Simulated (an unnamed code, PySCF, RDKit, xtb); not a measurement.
# Isomers of CH6NO3Ta, a sample narrowed down

Which of a sample of isomers of CH6NO3Ta is the most stable in the gas at 298.15 K, and what are its properties? The sample is small against all isomers, and the most stable one of this formula need not be in it. One structure proposed beforehand is put among the starts (marked given), to see whether the search confirms or beats it.

Plan: many cheap relaxations first (GFN2-xTB), then density-functional screening, relaxation at PBE0-D4/def2-SVP, vibrations (at GFN2-xTB) and a final energy. The numbers are computed, not measured.

1 further run of the same task is left out (set aside as unsound or not needed).

## 1. Drawing up candidates

Isomers were drawn by moving bonds and hydrogen atoms under normal valences; this is a sample, not all of them. O–O, O–halogen and N–halogen bonds and N–N–N chains are not drawn. That gives 1 candidate.

| label | SMILES | spin |
| --- | --- | --- |
| c246 | C[N]=[Ta]([OH])([OH])[OH] | singlet |

Candidates are built by distance geometry, with a force field where one applies, in up to four conformers (letters a to d). 6 more come from a given structure, shaken or with two atoms exchanged.

## 2. Search with GFN2-xTB

All 9 starts are relaxed the same way. One of them, c246b (drawn by moving bonds, embedded by distance geometry and UFF), in full:

The input, start.xyz:

```xyz
12
c246b
C     -2.012017    -1.107529    -1.408744
N     -1.344090    -0.976579    -0.143474
O     -1.620466     2.283972    -0.731161
O     -1.940614     0.980580     2.516220
O      1.159928     0.975947     0.891323
Ta    -0.922950     0.791947     0.607176
H     -2.150533    -2.165269    -1.637743
H     -3.012420    -0.606440    -1.334779
H     -1.391829    -0.629685    -2.180031
H     -1.352716     3.145356    -0.273412
H     -1.295179     0.535796     3.160389
H      1.349102     0.495744     1.744368
```

Run with:

```bash
$ xtb start.xyz --gfn 2 --opt
```

What it wrote (excerpt; [...] marks lines left out):

```text
* xtb version 6.7.1
[...]
          :  # basis functions                  36          :
[...]
          :  # electrons                        38          :
[...]
          :  Hamiltonian                  GFN2-xTB          :
[...]
          :  net charge                          0          :
          :  unpaired electrons                  0          :
[...]
   *** convergence criteria satisfied after 18 iterations ***
[...]
   *** GEOMETRY OPTIMIZATION CONVERGED AFTER 46 ITERATIONS ***
[...]
   *** convergence criteria satisfied after 3 iterations ***
[...]
         ::                     SUMMARY                     ::
         :::::::::::::::::::::::::::::::::::::::::::::::::::::
         :: total energy             -22.277265349398 Eh    ::
         :: gradient norm              0.000465232920 Eh/a0 ::
         :: HOMO-LUMO gap              3.693143713772 eV    ::
         ::.................................................::
         :: SCC energy               -22.432113694357 Eh    ::
         :: -> isotropic ES            0.132628589636 Eh    ::
         :: -> anisotropic ES         -0.002058470191 Eh    ::
         :: -> anisotropic XC          0.000983107356 Eh    ::
         :: -> dispersion             -0.006474150843 Eh    ::
         :: repulsion energy           0.154848344959 Eh    ::
         :: add. restraining           0.000000000000 Eh    ::
         :: total charge              -0.000000000000 e     ::
         :::::::::::::::::::::::::::::::::::::::::::::::::::::
[...]
        19        2.0000           -0.3483764              -9.4798 (HOMO)
        20                         -0.2126559              -5.7867 (LUMO)
[...]
     #   Z          covCN         q      C6AA      α(0)
     1   6          3.712    -0.023    21.119     6.567
     2   7          1.680    -0.375    30.456     8.152
     3   8          1.527    -0.589    25.009     6.745
     4   8          1.526    -0.589    25.014     6.746
     5   8          1.526    -0.589    25.015     6.746
     6  73          2.977     1.036   274.474    36.092
     7   1          0.924     0.060     2.197     2.318
     8   1          0.924     0.060     2.198     2.319
     9   1          0.924     0.060     2.198     2.318
    10   1          0.809     0.317     0.672     1.288
    11   1          0.810     0.317     0.671     1.286
    12   1          0.809     0.317     0.672     1.287
[...]
     #   Z sym  total        # sym  WBO       # sym  WBO       # sym  WBO
 ---------------------------------------------------------------------------
     1   6      3.983 --     2      1.045     7      0.956     8      0.955
                             9      0.954
     2   7      3.386 --     6      2.167     1      1.045
     3   8      2.081 --     6      1.061    10      0.851
     4   8      2.078 --     6      1.055    11      0.853
     5   8      2.078 --     6      1.057    12      0.852
     6  73      5.634 --     2      2.167     3      1.061     5      1.057
                             4      1.055
     7   1      0.996 --     1      0.956
     8   1      0.996 --     1      0.955
     9   1      0.996 --     1      0.954
    10   1      0.900 --     3      0.851
    11   1      0.900 --     4      0.853
[...]
molecular dipole:
                 x           y           z       tot (Debye)
 q only:       -0.456      -0.854      -0.869
   full:        0.005       0.075      -0.065       0.253
molecular quadrupole (traceless):
[...]
          | TOTAL ENERGY              -22.277265349398 Eh   |
          | GRADIENT NORM               0.000465232920 Eh/α |
          | HOMO-LUMO GAP               3.693143713772 eV   |
           -------------------------------------------------
[...]
```

## 3. The minima found

9 of the 9 relaxations converged; the search merged 5 into others by its test of bonds and energy. 4 distinct structures remain:

| label | start | SMILES after | spin | energy (kcal/mol) | note |
| --- | --- | --- | --- | --- | --- |
| c287 | altered | [CH3][N][Ta]([OH])([OH])[OH] ‡ | singlet | 0.0 |  |
| c334 | altered | [CH3][N][O][TaH]([OH])[OH] ‡ | singlet | 25.4 |  |
| c616 | altered | [CH3][N][Ta]([OH])([OH])[OH] ‡ | triplet | 34.7 |  |
| c884 | altered | [H][H].[OH][N][CH][Ta]([OH])[OH] ‡ | singlet | 44.4 | loosely bound |

‡ marks the bonded skeleton alone, with all bonds drawn single: no Lewis structure was assigned that passes a check against the bond lengths.

GFN2-xTB has no spin polarisation, so it can't rank spin states and is rough for open shells.

## 4. Second filter: single points

A choice of the minima (the low ones first, few conformers of a pattern, up to a cap) and the lowest that fell apart get a single point at r2SCAN-D4/def2-SVP on the tight-binding geometry. Some singlets are also tried as triplets at the same geometry (label ending in t). The first, c287:

The input, input.yaml:

```yaml
crystal:
  periodic: [false, false, false]
  atoms:
    - {symbol: C, position_ang: [-0.519560, -2.102642, 0.316652]}
    - {symbol: "N", position_ang: [-0.231917, -0.741332, 0.061951]}
    - {symbol: O, position_ang: [1.818848, 1.071310, -1.074197]}
    - {symbol: O, position_ang: [-1.246774, 1.648651, -1.384745]}
    - {symbol: O, position_ang: [0.118184, 1.885041, 1.426322]}
    - {symbol: Ta, position_ang: [0.112884, 0.988101, -0.240660]}
    - {symbol: H, position_ang: [0.400666, -2.699613, 0.327185]}
    - {symbol: H, position_ang: [-1.181988, -2.511940, -0.455594]}
    - {symbol: H, position_ang: [-1.014341, -2.221702, 1.288096]}
    - {symbol: H, position_ang: [2.517575, 0.493978, -1.383551]}
    - {symbol: H, position_ang: [-2.040660, 1.377237, -1.845877]}
    - {symbol: H, position_ang: [0.017937, 1.746644, 2.368224]}
basis:
  gaussian:
    orbitals: def2-SVP
total_charge: 0
magnetization:
  spin_polarized: false
hamiltonian:
  xc: {name: r2SCAN}
  dispersion: d4
scf:
  lower_state_search: off
output:
  orbitals: {seedname: orbitals}
```

Run with:

```bash
$ dft run input.yaml --threads 2 --pin off --max-ram 6090MiB --events-out events.jsonl --progress --plain --runs-dir runs
```

What it wrote (excerpt; [...] marks lines left out):

```text
Warning: RAYON_NUM_THREADS=2 ignored (pool sized by the plan → 2); use --threads N
Functional definition: r2SCAN
  name "r2SCAN"
[...]
1411 factors; their error is unknown
[...]
mean field -10312.51638109 eV, -378.9779869305 hartree, gradient 8.9e-7 eV, S^2 0.000000; 0 other end points of the search recorded, 0 dependent functions left out
reference -10312.51640306 eV, -378.9779877378 hartree; 28, 28 occupied and 104, 104 virtual orbitals, 1411 factors
Total energy: -10312.58094808 eV, -378.9803597237 hartree
Checks for a lower state left out: stability, starts, cluster_reference, orbital_swaps, neighbouring_geometries, increment
```

It took 3.6 s on 2 threads of Arm Neoverse V2, shared host; peak memory 0.17 GiB.

Relative energies in kcal/mol, each column from its lowest structure that stays in one piece:

| label | SMILES | spin | GFN2-xTB | r2SCAN-D4/def2-SVP |
| --- | --- | --- | --- | --- |
| c287 | [CH3][N][Ta]([OH])([OH])[OH] ‡ | singlet | 0.0 | 0.0 |
| c616 | [CH3][N][Ta]([OH])([OH])[OH] ‡ | triplet | 34.7 | 82.7 |
| c334 | [CH3][N][O][TaH]([OH])[OH] ‡ | singlet | 25.4 | 121.2 |
| c334t | [CH3][N][O][TaH]([OH])[OH] ‡ | triplet | – | 146.3 |
| c884 | [H][H].[OH][N][CH][Ta]([OH])[OH] ‡ | singlet | 44.4 | 201.4 |

‡ marks the bonded skeleton alone, with all bonds drawn single: no Lewis structure was assigned that passes a check against the bond lengths.

## 5. A second relaxation of flagged starts

The search flagged some starts as rearranged, broken or without a Lewis structure after GFN2-xTB; these are relaxed at r2SCAN-D4/def2-SVP instead (label ending in r). For c246ar the bonds had in fact survived in a start of the same pattern, so nothing was lost. The first, c246ar:

The input, input.yaml:

```yaml
crystal:
  periodic: [false, false, false]
  atoms:
    - {symbol: C, position_ang: [-0.405600, -1.834700, 0.643700]}
    - {symbol: N, position_ang: [0.623100, -1.061600, 0.031800]}
    - {symbol: O, position_ang: [2.324100, 1.650600, -1.144000]}
    - {symbol: O, position_ang: [-1.197400, 1.303500, -1.512900]}
    - {symbol: O, position_ang: [0.181200, 1.863600, 1.654800]}
    - {symbol: Ta, position_ang: [0.435900, 0.900100, -0.245800]}
    - {symbol: H, position_ang: [-0.157100, -2.861600, 0.699000]}
    - {symbol: H, position_ang: [-1.328400, -1.656200, 0.005800]}
    - {symbol: H, position_ang: [-0.642300, -1.378700, 1.693100]}
    - {symbol: H, position_ang: [2.290900, 1.184100, -1.994400]}
    - {symbol: H, position_ang: [-1.454900, 0.430700, -1.855300]}
    - {symbol: H, position_ang: [-0.592500, 1.405000, 2.058100]}
basis:
  gaussian:
    orbitals: def2-SVP
hamiltonian:
  xc: {name: r2SCAN}
  dispersion: d4
scf:
  lower_state_search: "off"
relax:
  f_tol: 0.01
output: {orbitals: {seedname: orbitals}}
```

Run with:

```bash
$ dft run input.yaml --threads 2 --pin off --max-ram 6090MiB --events-out events.jsonl --progress --plain --runs-dir runs
```

What it wrote (excerpt; [...] marks lines left out):

```text
Warning: RAYON_NUM_THREADS=2 ignored (pool sized by the plan → 2); use --threads N
[...]
[... 2 set-up lines as earlier in the session ...]
[...]
1411 factors; their error is unknown
[...]
mean field -10309.03216023 eV, -378.8499441756 hartree, gradient 7.2e-6 eV, S^2 0.000000; 0 other end points of the search recorded, 0 dependent functions left out
[...]
reference -10309.03218318 eV, -378.8499450189 hartree; 28, 28 occupied and 104, 104 virtual orbitals, 1411 factors
relax step   1: F+E_penalty+E_count = -10309.09385218 eV  Δ(F+E_penalty+E_count) = +0.000e0 eV  max|allowed force component| = 6.130e0 eV/Å  Δτ_max = 0.0000 Å  (23 SCF iters, accepted)
[...]
relax step   3: F+E_penalty+E_count = -10312.00845161 eV  Δ(F+E_penalty+E_count) = -3.314e-1 eV  max|allowed force component| = 1.740e0 eV/Å  Δτ_max = 0.1964 Å  (27 SCF iters, accepted)
[...]
Atom 3 at    -1.159026     1.555352    -1.593783 Å, force    -0.000216    -0.000071    -0.000126 eV/Å
Atom 4 at     0.072413     2.186490     1.242732 Å, force    -0.000156    -0.000169     0.000256 eV/Å
Atom 5 at     0.185339     1.059162    -0.311233 Å, force     0.000004     0.000561    -0.000055 eV/Å
Atom 6 at     0.550965    -2.616315     0.372985 Å, force    -0.000058     0.000047    -0.000145 eV/Å
Atom 7 at    -1.188874    -2.417423     0.055005 Å, force     0.000027     0.000072     0.000212 eV/Å
Atom 8 at    -0.531582    -2.051920     1.668090 Å, force     0.000362    -0.000010     0.000022 eV/Å
Atom 9 at     2.636539     0.542984    -1.261189 Å, force    -0.000074    -0.000224     0.000077 eV/Å
Atom 10 at    -1.904662     1.089895    -1.986223 Å, force     0.000109     0.000276    -0.000280 eV/Å
Atom 11 at    -0.097049     2.016144     2.174873 Å, force    -0.000001     0.000016    -0.000134 eV/Å
Dipole moment:    -0.079062    -0.471170     0.139261 e Å
Checks for a lower state left out: stability, starts, cluster_reference, orbital_swaps, neighbouring_geometries, increment
```

Run time: 52 s. Hardware: 2 threads of Arm Neoverse V2, shared host; peak memory 0.18 GiB.

Energies at r2SCAN-D4/def2-SVP after that relaxation, from the lowest structure of the screen (which was not relaxed at this level):

| label | SMILES | spin | energy (kcal/mol) |
| --- | --- | --- | --- |
| c246ar | [CH3][N][Ta]([OH])([OH])[OH] ‡ | singlet | -1.5 |

‡ marks the bonded skeleton alone, with all bonds drawn single: no Lewis structure was assigned that passes a check against the bond lengths.

## 6. Refinement at PBE0-D4/def2-SVP

3 candidates are relaxed at PBE0-D4/def2-SVP (chosen among the lowest in one piece, with other spins of them). The first, c246ar:

The input, input.yaml:

```yaml
crystal:
  periodic: [false, false, false]
  atoms:
    - symbol: C
      position_ang: [-0.324460, -1.973442, 0.584048]
    - symbol: N
      position_ang: [-0.098211, -0.628513, 0.187084]
    - symbol: O
      position_ang: [1.935609, 1.182385, -1.098490]
    - symbol: O
      position_ang: [-1.159026, 1.555352, -1.593783]
    - symbol: O
      position_ang: [0.072413, 2.186490, 1.242732]
    - symbol: Ta
      position_ang: [0.185339, 1.059162, -0.311233]
    - symbol: H
      position_ang: [0.550965, -2.616315, 0.372985]
    - symbol: H
      position_ang: [-1.188874, -2.417423, 0.055005]
    - symbol: H
      position_ang: [-0.531582, -2.051920, 1.668090]
    - symbol: H
      position_ang: [2.636539, 0.542984, -1.261189]
    - symbol: H
      position_ang: [-1.904662, 1.089895, -1.986223]
    - symbol: H
      position_ang: [-0.097049, 2.016144, 2.174873]
basis:
  gaussian: {orbitals: def2-SVP}
hamiltonian: {xc: pbe0, dispersion: d4}
scf: {lower_state_search: off}
relax: {f_tol: 0.006}
```

Run with:

```bash
$ dft run input.yaml --threads 2 --pin off --max-ram 6090MiB --events-out events.jsonl --progress --plain --runs-dir runs
```

What it wrote (excerpt; [...] marks lines left out):

```text
Warning: RAYON_NUM_THREADS=2 ignored (pool sized by the plan → 2); use --threads N
[...]
Functional definition: PBE0
  name "PBE0"
[...]
1422 factors; integrals over basis functions are off by at most 3.4e-4 eV
[...]
mean field -10306.23588516 eV, -378.7471829620 hartree, gradient 8.4e-6 eV, S^2 0.000000; 0 other end points of the search recorded, 0 dependent functions left out
[...]
reference -10306.23593379 eV, -378.7471847493 hartree; 28, 28 occupied and 104, 104 virtual orbitals, 1422 factors
relax step   1: F+E_penalty+E_count = -10306.44791005 eV  Δ(F+E_penalty+E_count) = +0.000e0 eV  max|allowed force component| = 3.693e-1 eV/Å  Δτ_max = 0.0000 Å  (15 SCF iters, accepted)
[...]
relax step   5: F+E_penalty+E_count = -10306.45427028 eV  Δ(F+E_penalty+E_count) = -5.240e-5 eV  max|allowed force component| = 7.956e-3 eV/Å  Δτ_max = 0.0053 Å  (23 SCF iters, accepted)
[...]
Atom 3 at    -1.157017     1.543913    -1.588439 Å, force     0.000167    -0.000058     0.000015 eV/Å
Atom 4 at     0.069846     2.173559     1.241952 Å, force     0.000050    -0.000059    -0.000067 eV/Å
Atom 5 at     0.184430     1.054614    -0.309926 Å, force    -0.000293     0.000085    -0.000051 eV/Å
Atom 6 at     0.549864    -2.606838     0.364816 Å, force     0.000591    -0.000227    -0.000357 eV/Å
Atom 7 at    -1.189847    -2.405335     0.057209 Å, force    -0.000625     0.000027    -0.000321 eV/Å
Atom 8 at    -0.523441    -2.042486     1.665334 Å, force     0.000054     0.000195     0.000685 eV/Å
Atom 9 at     2.633785     0.541087    -1.257914 Å, force     0.000128    -0.000011    -0.000005 eV/Å
Atom 10 at    -1.901849     1.087934    -1.985650 Å, force    -0.000077    -0.000039    -0.000095 eV/Å
Atom 11 at    -0.098835     2.012883     2.172650 Å, force     0.000000     0.000030     0.000116 eV/Å
Dipole moment:    -0.079108    -0.470791     0.138989 e Å
Checks for a lower state left out: stability, starts, cluster_reference, orbital_swaps, neighbouring_geometries, increment
```

Wall time 25 s (2 threads of Arm Neoverse V2, shared host); peak memory 0.31 GiB.

Energy change by step (eV): 0.0000, -0.0059, -0.0062, -0.0063, -0.0064, -0.0064.

After the run. Bond lengths: C1–N2 1.416 Å, N2–Ta6 1.771 Å, O3–Ta6 1.917 Å, O4–Ta6 1.917 Å, O5–Ta6 1.917 Å, C1–H7 1.105 Å, C1–H8 1.105 Å, C1–H9 1.105 Å, O3–H10 0.959 Å, O4–H11 0.959 Å, O5–H12 0.959 Å. Some angles: C1–N2–Ta6 180.0°, N2–Ta6–O3 108.5°, N2–Ta6–O4 108.5°, N2–Ta6–O5 108.5°, O3–Ta6–O4 110.4°, O3–Ta6–O5 110.5°, O4–Ta6–O5 110.4°, N2–C1–H7 111.8°, N2–C1–H8 111.8°, N2–C1–H9 111.8°.

## 7. The relaxed candidates

In the column r2SCAN-D4/def2-SVP, labels ending in r are relaxed at that level and the others are single points on GFN2-xTB geometries, so part of their difference is relaxation.

| label | spin | r2SCAN-D4/def2-SVP (kcal/mol) | PBE0-D4/def2-SVP, relaxed (kcal/mol) | time | note |
| --- | --- | --- | --- | --- | --- |
| c246ar | singlet | -1.5 | 0.0 | 25 s |  |
| c287 | singlet | 0.0 | 0.0 | 79 s | same minimum as c246ar |
| c616 | triplet | 82.7 | 68.6 | 4.5 min |  |

c246ar: Bond lengths: C1–N2 1.416 Å, N2–Ta6 1.771 Å, O3–Ta6 1.917 Å, O4–Ta6 1.917 Å, O5–Ta6 1.917 Å, C1–H7 1.105 Å, C1–H8 1.105 Å, C1–H9 1.105 Å, O3–H10 0.959 Å, O4–H11 0.959 Å, O5–H12 0.959 Å. Some angles: C1–N2–Ta6 180.0°, N2–Ta6–O3 108.5°, N2–Ta6–O4 108.5°, N2–Ta6–O5 108.5°, O3–Ta6–O4 110.4°, O3–Ta6–O5 110.5°, O4–Ta6–O5 110.4°, N2–C1–H7 111.8°, N2–C1–H8 111.8°, N2–C1–H9 111.8°.

c287: Bond lengths: C1–N2 1.416 Å, N2–Ta6 1.771 Å, O3–Ta6 1.917 Å, O4–Ta6 1.917 Å, O5–Ta6 1.916 Å, C1–H7 1.106 Å, C1–H8 1.106 Å, C1–H9 1.106 Å, O3–H10 0.959 Å, O4–H11 0.959 Å, O5–H12 0.959 Å. Some angles: C1–N2–Ta6 179.9°, N2–Ta6–O3 108.5°, N2–Ta6–O4 108.5°, N2–Ta6–O5 108.5°, O3–Ta6–O4 110.4°, O3–Ta6–O5 110.5°, O4–Ta6–O5 110.4°, N2–C1–H7 111.7°, N2–C1–H8 111.7°, N2–C1–H9 111.7°.

c616: Bond lengths: C1–N2 1.399 Å, N2–Ta6 1.977 Å, O3–Ta6 1.915 Å, O4–Ta6 1.910 Å, O5–Ta6 1.914 Å, C1–H7 1.112 Å, C1–H8 1.108 Å, C1–H9 1.107 Å, O3–H10 0.959 Å, O4–H11 0.957 Å, O5–H12 0.959 Å. Some angles: C1–N2–Ta6 152.5°, N2–Ta6–O3 90.4°, N2–Ta6–O4 146.1°, N2–Ta6–O5 90.8°, O3–Ta6–O4 98.2°, O3–Ta6–O5 148.4°, O4–Ta6–O5 98.2°, N2–C1–H7 108.2°, N2–C1–H8 114.0°, N2–C1–H9 113.1°.

## 8. Harmonic analysis of the finalists

The lowest few go on as finalists. In this search the thermal terms come from GFN2-xTB at its own nearest minimum. The first, c246ar:

The input, start.xyz:

```xyz
12
c246ar
C     -0.322636    -1.963705     0.581268
N     -0.097301    -0.622683     0.185309
O      1.930004     1.171856    -1.092710
O     -1.157017     1.543913    -1.588439
O      0.069846     2.173559     1.241952
Ta     0.184430     1.054614    -0.309926
H      0.549864    -2.606838     0.364816
H     -1.189847    -2.405335     0.057209
H     -0.523441    -2.042486     1.665334
H      2.633785     0.541087    -1.257914
H     -1.901849     1.087934    -1.985650
H     -0.098835     2.012883     2.172650
```

Run with:

```bash
$ xtb start.xyz --gfn 2 --ohess tight
```

What it wrote (excerpt; [...] marks lines left out):

```text
* xtb version 6.7.1
[...]
          :  # basis functions                  36          :
[...]
          :  # electrons                        38          :
[...]
          :  Hamiltonian                  GFN2-xTB          :
[...]
          :  net charge                          0          :
          :  unpaired electrons                  0          :
[...]
   *** convergence criteria satisfied after 13 iterations ***
[...]
   *** GEOMETRY OPTIMIZATION CONVERGED AFTER 9 ITERATIONS ***
[...]
   *** convergence criteria satisfied after 3 iterations ***
[...]
         ::                     SUMMARY                     ::
         :::::::::::::::::::::::::::::::::::::::::::::::::::::
         :: total energy             -22.277279945345 Eh    ::
         :: gradient norm              0.000151424392 Eh/a0 ::
         :: HOMO-LUMO gap              3.726116168687 eV    ::
         ::.................................................::
         :: SCC energy               -22.432182438974 Eh    ::
         :: -> isotropic ES            0.132682612795 Eh    ::
         :: -> anisotropic ES         -0.002064580668 Eh    ::
         :: -> anisotropic XC          0.000961205623 Eh    ::
         :: -> dispersion             -0.006478077485 Eh    ::
         :: repulsion energy           0.154902493629 Eh    ::
         :: add. restraining           0.000000000000 Eh    ::
         :: total charge               0.000000000000 e     ::
         :::::::::::::::::::::::::::::::::::::::::::::::::::::
[...]
        19        2.0000           -0.3488222              -9.4919 (HOMO)
        20                         -0.2118900              -5.7658 (LUMO)
[...]
molecular dipole:
                 x           y           z       tot (Debye)
 q only:       -0.208      -1.240       0.366
   full:        0.001       0.004      -0.001       0.010
molecular quadrupole (traceless):
[...]
          | TOTAL ENERGY              -22.277279945345 Eh   |
          | TOTAL ENTHALPY            -22.190744259961 Eh   |
          | TOTAL FREE ENERGY         -22.241364188825 Eh   |
          | GRADIENT NORM               0.000151427500 Eh/α |
[...]
```

## 9. Zero-point energy and free-energy terms

As xtb prints them, at 298.15 K, with its own treatment of low modes:

| label | SMILES | spin | lowest mode (cm⁻¹) | zero-point (kcal/mol) | G − E (kcal/mol) |
| --- | --- | --- | --- | --- | --- |
| c246ar | [CH3][N][Ta]([OH])([OH])[OH] ‡ | singlet | 6 | 46.3 | 22.5 |
| c616 | [CH3][N][Ta]([OH])([OH])[OH] ‡ | triplet | 36 | 45.7 | 22.6 |

‡ marks the bonded skeleton alone, with all bonds drawn single: no Lewis structure was assigned that passes a check against the bond lengths.

[end of part 1 of 2]
